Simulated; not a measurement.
# BH8N3Si: molecular dynamics

Aim: follow the molecule's vibrations and see whether its bonds hold. The start is relaxed first. Runs: 166 steps of 0.5 fs at constant energy, with velocities drawn for 1000 K; 40 steps of 3 fs at constant energy, with velocities drawn for 300 K; 98 steps of 0.5 fs under a Langevin thermostat, set from 700 K to 1400 K by a schedule. SMILES of the start: BN[SiH](N)N.

Program: an electronic-structure code. Level of theory: RKS CAM-B3LYP/STO-3G. These are calculated values, not measurements.

### 1 The structure to begin with

Bond lengths: B1–N2 1.466 Å, N2–Si3 1.778 Å, Si3–N4 1.816 Å, Si3–N5 1.816 Å, B1–H6 1.257 Å, B1–H7 1.165 Å, N2–H8 1.046 Å, Si3–H9 1.482 Å, N4–H10 1.023 Å, N4–H11 0.974 Å, N5–H12 1.059 Å, N5–H13 0.995 Å. Angles (14 of 18 angles, heavy atoms first): B1–N2–Si3 107.4°, N2–Si3–N4 112.5°, N2–Si3–N5 108.7°, N4–Si3–N5 105.5°, B1–N2–H8 107.4°, Si3–N2–H8 104.9°, N2–B1–H6 119.9°, N2–B1–H7 124.0°, N2–Si3–H9 111.2°, N4–Si3–H9 111.6°, N5–Si3–H9 106.9°, Si3–N4–H10 105.2°, Si3–N4–H11 107.5°, Si3–N5–H12 108.7°.

Structure file:

```xyz
13

B    -2.1973   -0.4936   -0.2102
N    -1.0423   -0.7709    0.6485
Si    0.1830    0.4723    0.3109
N     0.8360    0.3630   -1.3804
N     1.6089    0.1972    1.4007
H    -2.8712    0.5529   -0.0356
H    -2.5716   -1.2082   -1.0504
H    -0.6144   -1.6664    0.3190
H    -0.3323    1.8294    0.6111
H     1.2017   -0.5881   -1.4659
H     1.5138    1.0563   -1.4778
H     2.3478    0.9243    1.1844
H     1.9583   -0.7029    1.1606
```

### 2 Relaxing the start

The input, input.yaml:

```yaml
crystal:
  periodic: [false, false, false]
  atoms:
    - { symbol: B, position_ang: [-2.1973, -0.4936, -0.2102] }
    - { symbol: "N", position_ang: [-1.0423, -0.7709, 0.6485] }
    - { symbol: Si, position_ang: [0.183, 0.4723, 0.3109] }
    - { symbol: "N", position_ang: [0.836, 0.363, -1.3804] }
    - { symbol: "N", position_ang: [1.6089, 0.1972, 1.4007] }
    - { symbol: H, position_ang: [-2.8712, 0.5529, -0.0356] }
    - { symbol: H, position_ang: [-2.5716, -1.2082, -1.0504] }
    - { symbol: H, position_ang: [-0.6144, -1.6664, 0.319] }
    - { symbol: H, position_ang: [-0.3323, 1.8294, 0.6111] }
    - { symbol: H, position_ang: [1.2017, -0.5881, -1.4659] }
    - { symbol: H, position_ang: [1.5138, 1.0563, -1.4778] }
    - { symbol: H, position_ang: [2.3478, 0.9243, 1.1844] }
    - { symbol: H, position_ang: [1.9583, -0.7029, 1.1606] }
basis:
  gaussian: { orbitals: STO-3G }
hamiltonian:
  xc: cam_b3lyp
relax:
  f_tol: 0.02
  max_steps: 40
scf:
  lower_state_search: "off"
```

On the command line:

```sh
> dft run input.yaml --threads 1 --pin off --max-ram 2048MiB --backend cpu --events-out ev --progress --plain --runs-dir out
```

Log (excerpt; [...] marks lines left out):

```text
Warning: RAYON_NUM_THREADS=1 ignored (pool sized by the plan → 1); use --threads N
[...]
Functional definition: CAM-B3LYP
[...]
526 factors; integrals over basis functions are off by at most 2.5e-5 eV
214 factors; integrals over basis functions are off by at most 8.9e-7 eV
[...]
mean field -12992.18293135 eV, -477.4539163093 hartree, gradient 4.8e-6 eV, S^2 0.000000; 0 other end points of the search recorded, 0 dependent functions left out
[...]
reference -12992.18303179 eV, -477.4539200003 hartree; 24, 24 occupied and 13, 13 virtual orbitals, 526 factors
relax step   1: F+E_penalty+E_count = -12992.18293135 eV  Δ(F+E_penalty+E_count) = +0.000e0 eV  max|allowed force component| = 5.129e0 eV/Å  Δτ_max = 0.0000 Å  (13 SCF iters, accepted)
[...]
relax step  16: F+E_penalty+E_count = -12993.82561540 eV  Δ(F+E_penalty+E_count) = -1.074e-2 eV  max|allowed force component| = 1.925e-1 eV/Å  Δτ_max = 0.0729 Å  (17 SCF iters, accepted)
[...]
relax step  21: F+E_penalty+E_count = -12993.87692292 eV  Δ(F+E_penalty+E_count) = -1.190e-2 eV  max|allowed force component| = 4.114e-1 eV/Å  Δτ_max = 0.2000 Å  (18 SCF iters, accepted)
relax step  22: F+E_penalty+E_count = -12993.87026960 eV  Δ(F+E_penalty+E_count) = +6.653e-3 eV  max|allowed force component| = 4.166e-1 eV/Å  Δτ_max = 0.0593 Å  (18 SCF iters, rejected (line search))
relax step  23: F+E_penalty+E_count = -12993.88160496 eV  Δ(F+E_penalty+E_count) = -4.682e-3 eV  max|allowed force component| = 7.345e-2 eV/Å  Δτ_max = 0.0295 Å  (19 SCF iters, accepted)
```

### 3 The log goes on: start relaxed

Output, continued:

```text
relax step  24: F+E_penalty+E_count = -12993.88582553 eV  Δ(F+E_penalty+E_count) = -4.221e-3 eV  max|allowed force component| = 5.729e-2 eV/Å  Δτ_max = 0.1000 Å  (18 SCF iters, accepted)
relax step  25: F+E_penalty+E_count = -12993.88876321 eV  Δ(F+E_penalty+E_count) = -2.938e-3 eV  max|allowed force component| = 1.753e-1 eV/Å  Δτ_max = 0.1447 Å  (17 SCF iters, accepted)
relax step  26: F+E_penalty+E_count = -12993.89025593 eV  Δ(F+E_penalty+E_count) = -1.493e-3 eV  max|allowed force component| = 1.438e-1 eV/Å  Δτ_max = 0.0294 Å  (19 SCF iters, accepted)
relax step  27: F+E_penalty+E_count = -12993.88394492 eV  Δ(F+E_penalty+E_count) = +6.311e-3 eV  max|allowed force component| = 2.892e-1 eV/Å  Δτ_max = 0.0857 Å  (18 SCF iters, rejected (line search))
relax step  28: F+E_penalty+E_count = -12993.88994748 eV  Δ(F+E_penalty+E_count) = +3.084e-4 eV  max|allowed force component| = 1.763e-1 eV/Å  Δτ_max = 0.0417 Å  (18 SCF iters, rejected (line search))
relax step  29: F+E_penalty+E_count = -12993.89149845 eV  Δ(F+E_penalty+E_count) = -1.243e-3 eV  max|allowed force component| = 3.177e-2 eV/Å  Δτ_max = 0.0204 Å  (19 SCF iters, accepted)
relax step  30: F+E_penalty+E_count = -12993.89212834 eV  Δ(F+E_penalty+E_count) = -6.299e-4 eV  max|allowed force component| = 4.282e-2 eV/Å  Δτ_max = 0.0347 Å  (19 SCF iters, accepted)
relax step  31: F+E_penalty+E_count = -12993.89323459 eV  Δ(F+E_penalty+E_count) = -1.106e-3 eV  max|allowed force component| = 5.152e-2 eV/Å  Δτ_max = 0.0706 Å  (18 SCF iters, accepted)
relax step  32: F+E_penalty+E_count = -12993.89340339 eV  Δ(F+E_penalty+E_count) = -1.688e-4 eV  max|allowed force component| = 1.517e-1 eV/Å  Δτ_max = 0.1147 Å  (17 SCF iters, accepted)
[...]
these checks for a lower state are left out or cut short: stability, starts, cluster_reference, orbital_swaps, neighbouring_geometries, increment
529 factors; integrals over basis functions are off by at most 2.9e-5 eV
214 factors; integrals over basis functions are off by at most 8.4e-7 eV
mean field -12993.89425564 eV, -477.5168063171 hartree, gradient 1.1e-6 eV, S^2 0.000000; 0 other end points of the search recorded, 0 dependent functions left out
the calculation of the forces begins
reference -12993.89436114 eV, -477.5168101941 hartree; 24, 24 occupied and 13, 13 virtual orbitals, 529 factors
relax step  33: F+E_penalty+E_count = -12993.89425564 eV  Δ(F+E_penalty+E_count) = -8.523e-4 eV  max|allowed force component| = 4.649e-2 eV/Å  Δτ_max = 0.0338 Å  (19 SCF iters, accepted)
these checks for a lower state are left out or cut short: stability, starts, cluster_reference, orbital_swaps, neighbouring_geometries, increment
529 factors; integrals over basis functions are off by at most 2.9e-5 eV
214 factors; integrals over basis functions are off by at most 8.5e-7 eV
mean field -12993.89453390 eV, -477.5168165427 hartree, gradient 2.2e-6 eV, S^2 0.000000; 0 other end points of the search recorded, 0 dependent functions left out
the calculation of the forces begins
reference -12993.89463936 eV, -477.5168204185 hartree; 24, 24 occupied and 13, 13 virtual orbitals, 529 factors
relax step  34: F+E_penalty+E_count = -12993.89453390 eV  Δ(F+E_penalty+E_count) = -2.783e-4 eV  max|allowed force component| = 2.584e-2 eV/Å  Δτ_max = 0.0157 Å  (13 SCF iters, accepted)
these checks for a lower state are left out or cut short: stability, starts, cluster_reference, orbital_swaps, neighbouring_geometries, increment
529 factors; integrals over basis functions are off by at most 2.9e-5 eV
214 factors; integrals over basis functions are off by at most 8.5e-7 eV
mean field -12993.89449515 eV, -477.5168151188 hartree, gradient 1.1e-6 eV, S^2 0.000000; 0 other end points of the search recorded, 0 dependent functions left out
the calculation of the forces begins
reference -12993.89460061 eV, -477.5168189944 hartree; 24, 24 occupied and 13, 13 virtual orbitals, 529 factors
relax step  35: F+E_penalty+E_count = -12993.89449515 eV  Δ(F+E_penalty+E_count) = +3.874e-5 eV  max|allowed force component| = 5.183e-2 eV/Å  Δτ_max = 0.0130 Å  (19 SCF iters, rejected (line search))
these checks for a lower state are left out or cut short: stability, starts, cluster_reference, orbital_swaps, neighbouring_geometries, increment
529 factors; integrals over basis functions are off by at most 3.0e-5 eV
214 factors; integrals over basis functions are off by at most 8.5e-7 eV
mean field evaluation 256: about -12993.8945 eV, gradient 5.6e-4 eV
mean field -12993.89452747 eV, -477.5168163064 hartree, gradient 4.0e-6 eV, S^2 0.000000; 0 other end points of the search recorded, 0 dependent functions left out
the calculation of the forces begins
reference -12993.89463292 eV, -477.5168201818 hartree; 24, 24 occupied and 13, 13 virtual orbitals, 529 factors
relax step  36: F+E_penalty+E_count = -12993.89452747 eV  Δ(F+E_penalty+E_count) = +6.427e-6 eV  max|allowed force component| = 5.638e-2 eV/Å  Δτ_max = 0.0063 Å  (12 SCF iters, rejected (line search))
these checks for a lower state are left out or cut short: stability, starts, cluster_reference, orbital_swaps, neighbouring_geometries, increment
529 factors; integrals over basis functions are off by at most 2.9e-5 eV
214 factors; integrals over basis functions are off by at most 8.5e-7 eV
mean field -12993.89465574 eV, -477.5168210202 hartree, gradient 3.0e-6 eV, S^2 0.000000; 0 other end points of the search recorded, 0 dependent functions left out
the calculation of the forces begins
reference -12993.89476120 eV, -477.5168248959 hartree; 24, 24 occupied and 13, 13 virtual orbitals, 529 factors
relax step  37: F+E_penalty+E_count = -12993.89465574 eV  Δ(F+E_penalty+E_count) = -1.218e-4 eV  max|allowed force component| = 9.121e-3 eV/Å  Δτ_max = 0.0031 Å  (12 SCF iters, accepted)
these checks for a lower state are left out or cut short: stability, starts, cluster_reference, orbital_swaps, neighbouring_geometries, increment
529 factors; integrals over basis functions are off by at most 3.0e-5 eV
214 factors; integrals over basis functions are off by at most 8.5e-7 eV
mean field -12993.89486130 eV, -477.5168285744 hartree, gradient 1.1e-6 eV, S^2 0.000000; 0 other end points of the search recorded, 0 dependent functions left out
the calculation of the forces begins
reference -12993.89496675 eV, -477.5168324498 hartree; 24, 24 occupied and 13, 13 virtual orbitals, 529 factors
relax step  38: F+E_penalty+E_count = -12993.89486130 eV  Δ(F+E_penalty+E_count) = -2.056e-4 eV  max|allowed force component| = 1.671e-2 eV/Å  Δτ_max = 0.0212 Å  (19 SCF iters, accepted)
Total energy: -12993.89496675 eV, -477.5168324498 hartree
Atom 0 at    -1.971178    -0.693450    -0.494891 Å, force     0.005419    -0.006297    -0.009204 eV/Å
Atom 1 at    -0.995592    -0.500854     0.461175 Å, force    -0.007113    -0.005318     0.016714 eV/Å
Atom 2 at     0.416855     0.566575     0.362010 Å, force     0.004477     0.006002     0.002551 eV/Å
Atom 3 at     0.946076     0.730146    -1.275629 Å, force    -0.001073     0.002941     0.003630 eV/Å
Atom 4 at     1.562325    -0.173892     1.437301 Å, force    -0.014454    -0.003231    -0.002907 eV/Å
Atom 5 at    -1.890291    -0.121715    -1.511904 Å, force     0.000153     0.001338     0.004587 eV/Å
Atom 6 at    -2.862097    -1.421612    -0.293468 Å, force    -0.001966    -0.002502     0.002989 eV/Å
Atom 7 at    -1.082665    -1.016718     1.360451 Å, force     0.000109     0.012682    -0.015808 eV/Å
Atom 8 at     0.126858     1.889871     0.850855 Å, force     0.001945    -0.005488    -0.000702 eV/Å
Atom 9 at     0.938958    -0.123375    -1.863103 Å, force    -0.000976    -0.004304    -0.002926 eV/Å
Atom 10 at     0.512281     1.495550    -1.822219 Å, force     0.000018     0.002304     0.000194 eV/Å
Atom 11 at     2.376009     0.422752     1.681464 Å, force     0.010429     0.006424     0.001961 eV/Å
Atom 12 at     1.942861    -1.087979     1.122858 Å, force     0.003032    -0.004550    -0.001078 eV/Å
Dipole moment:     0.376288     0.071631     0.046659 e Å
Checks for a lower state left out: stability, starts, cluster_reference, orbital_swaps, neighbouring_geometries, increment
```

Run time: 79 s. Hardware: 1 thread of Arm Neoverse V2, shared host; peak memory 0.12 GiB.

Step by step, one in 2:

```
step  energy from step 1 (eV)  largest force component (eV/Å)
   1                   0.0000                          5.1287
   3                  -1.2117                          0.9054
   5                  -1.4774                          0.5344
   7                  -1.5829                          0.3682
   9                  -1.6023                          0.1186
  11                  -1.6178                          0.3927
  13                  -1.6254                          0.1457
 15x                  -1.6175                          0.7837
  17                  -1.6517                          0.2951
  19                  -1.6699                          0.4388
  21                  -1.6940                          0.4114
  23                  -1.6987                          0.0734
  25                  -1.7058                          0.1753
 27x                  -1.7010                          0.2892
  29                  -1.7086                          0.0318
  31                  -1.7103                          0.0515
  33                  -1.7113                          0.0465
 35x                  -1.7116                          0.0518
  37                  -1.7117                          0.0091
  38                  -1.7119                          0.0167
```

Step 1 is the start. 8 steps were tried and not accepted (8, 12, 15, 22, 27, 28, 35, 36; marked x where the table lists them).

After: Bond lengths: B1–N2 1.379 Å, N2–Si3 1.773 Å, Si3–N4 1.729 Å, Si3–N5 1.737 Å, B1–H6 1.170 Å, B1–H7 1.168 Å, N2–H8 1.040 Å, Si3–H9 1.440 Å, N4–H10 1.036 Å, N4–H11 1.036 Å, N5–H12 1.038 Å, N5–H13 1.039 Å. Angles (14 of 18 angles, heavy atoms first): B1–N2–Si3 127.5°, N2–Si3–N4 110.7°, N2–Si3–N5 103.5°, N4–Si3–N5 115.1°, B1–N2–H8 118.1°, Si3–N2–H8 114.4°, N2–B1–H6 119.0°, N2–B1–H7 120.5°, N2–Si3–H9 111.9°, N4–Si3–H9 107.2°, N5–Si3–H9 108.3°, Si3–N4–H10 117.2°, Si3–N4–H11 116.2°, Si3–N5–H12 114.7°.

### 4 Run 1

166 steps of 0.5 fs at constant energy, with velocities drawn for 1000 K, from the relaxed start.

The input, input.yaml:

```yaml
crystal:
  periodic: [false, false, false]
  atoms:
    - { symbol: B, position_ang: [-1.971178, -0.69345, -0.494891] }
    - { symbol: "N", position_ang: [-0.995592, -0.500854, 0.461175] }
    - { symbol: Si, position_ang: [0.416855, 0.566575, 0.36201] }
    - { symbol: "N", position_ang: [0.946076, 0.730146, -1.275629] }
    - { symbol: "N", position_ang: [1.562325, -0.173892, 1.437301] }
    - { symbol: H, position_ang: [-1.890291, -0.121715, -1.511904] }
    - { symbol: H, position_ang: [-2.862097, -1.421612, -0.293468] }
    - { symbol: H, position_ang: [-1.082665, -1.016718, 1.360451] }
    - { symbol: H, position_ang: [0.126858, 1.889871, 0.850855] }
    - { symbol: H, position_ang: [0.938958, -0.123375, -1.863103] }
    - { symbol: H, position_ang: [0.512281, 1.49555, -1.822219] }
    - { symbol: H, position_ang: [2.376009, 0.422752, 1.681464] }
    - { symbol: H, position_ang: [1.942861, -1.087979, 1.122858] }
basis:
  gaussian: { orbitals: STO-3G }
hamiltonian:
  xc: cam_b3lyp
md:
  timestep: 0.5
  n_steps: 166
  ensemble: nve
  temperature: 1000.0
  initial_velocities: maxwell_boltzmann
  seed: 108992
scf:
  lower_state_search: "off"
```

On the command line:

```sh
> dft run input.yaml --threads 1 --pin off --max-ram 2048MiB --backend cpu --events-out ev --progress --plain --runs-dir out
```

Log (excerpt; [...] marks lines left out):

```text
Warning: RAYON_NUM_THREADS=1 ignored (pool sized by the plan → 1); use --threads N
[...]
[... 1 set-up line as earlier in the session ...]
[...]
531 factors; integrals over basis functions are off by at most 2.6e-5 eV
214 factors; integrals over basis functions are off by at most 8.5e-7 eV
[...]
mean field -12993.89485852 eV, -477.5168284725 hartree, gradient 5.7e-6 eV, S^2 0.000000; 0 other end points of the search recorded, 0 dependent functions left out
[...]
md step    80: t =    40.00 fs  T =   349.9 K  F+E_penalty+E_count = -12992.96154568 eV  E_kin = 0.497566 eV  conserved = -12992.46398002 eV  (19 SCF iters)
md step    81: t =    40.50 fs  T =   363.1 K  F+E_penalty+E_count = -12992.98006534 eV  E_kin = 0.516337 eV  conserved = -12992.46372830 eV  (19 SCF iters)
md step    82: t =    41.00 fs  T =   413.8 K  F+E_penalty+E_count = -12993.05375437 eV  E_kin = 0.588353 eV  conserved = -12992.46540165 eV  (19 SCF iters)
```

### 5 More of the same log: dynamics from the start

Output, continued (excerpt; [...] marks lines left out):

```text
md step    83: t =    41.50 fs  T =   484.3 K  F+E_penalty+E_count = -12993.15673283 eV  E_kin = 0.688595 eV  conserved = -12992.46813799 eV  (19 SCF iters)
[...]
md step   104: t =    52.00 fs  T =   530.7 K  F+E_penalty+E_count = -12993.22213479 eV  E_kin = 0.754562 eV  conserved = -12992.46757290 eV  (19 SCF iters)
[...]
Atom 10 at     1.619079     1.293839    -1.513095 Å, force     2.306077     2.253493    -1.010701 eV/Å
Atom 11 at     2.180749     0.506961     1.954730 Å, force    -0.941007    -0.620379    -0.561704 eV/Å
Atom 12 at     2.094398    -0.856933     1.031847 Å, force     0.363517    -0.613499    -0.511970 eV/Å
Dipole moment:     0.840487     0.062662    -0.010380 e Å
Checks for a lower state left out: stability, starts, cluster_reference, orbital_swaps, neighbouring_geometries, increment
```

Run time: 5 min. Hardware: 1 thread of Arm Neoverse V2, shared host; peak memory 0.092 GiB.

### 6 What the atoms did

One step in 7; energies are changes from step 0:

```
time (fs)  T (K)  potential energy change (meV/atom)  total energy change (meV/atom)
      0.0   1000                                 0.0                            0.00
      3.5    681                                35.2                            0.35
      7.0    382                                68.3                            0.71
     10.5    424                                63.7                            0.74
     14.0    500                                55.2                            0.49
     17.5    588                                45.2                            0.14
     21.0    544                                50.1                            0.18
     24.5    389                                67.3                            0.41
     28.0    333                                73.5                            0.63
     31.5    399                                66.4                            0.67
     35.0    398                                66.3                            0.45
     38.5    440                                61.5                            0.24
     42.0    546                                49.8                            0.19
     45.5    543                                50.3                            0.34
     49.0    457                                60.0                            0.69
     52.5    473                                58.3                            0.65
     56.0    560                                48.5                            0.33
     59.5    568                                47.5                            0.23
     63.0    595                                44.5                            0.24
     66.5    445                                61.3                            0.62
     70.0    454                                60.5                            0.72
     73.5    655                                38.1                            0.39
     77.0    554                                49.0                            0.23
     80.5    369                                69.2                            0.24
     83.0    245                                83.3                            0.72
```

time (fs), T (K) and a bar:
```
      0.0       1000 ##############################
      3.5        681 #################
      7.0        382 #####
     11.0        457 ########
     14.5        444 ########
     18.0        527 ###########
     21.5        534 ###########
     25.5        430 #######
     29.0        468 #########
     32.5        432 #######
     36.0        294 ##
     39.5        372 #####
     43.5        516 ###########
     47.0        566 #############
     50.5        604 ##############
     54.0        520 ###########
     57.5        436 ########
     61.5        489 ##########
     65.0        492 ##########
     68.5        553 ############
     72.0        679 #################
     76.0        573 #############
     79.5        314 ###
     83.0        245
```

(Continued in part 2 of 3.)
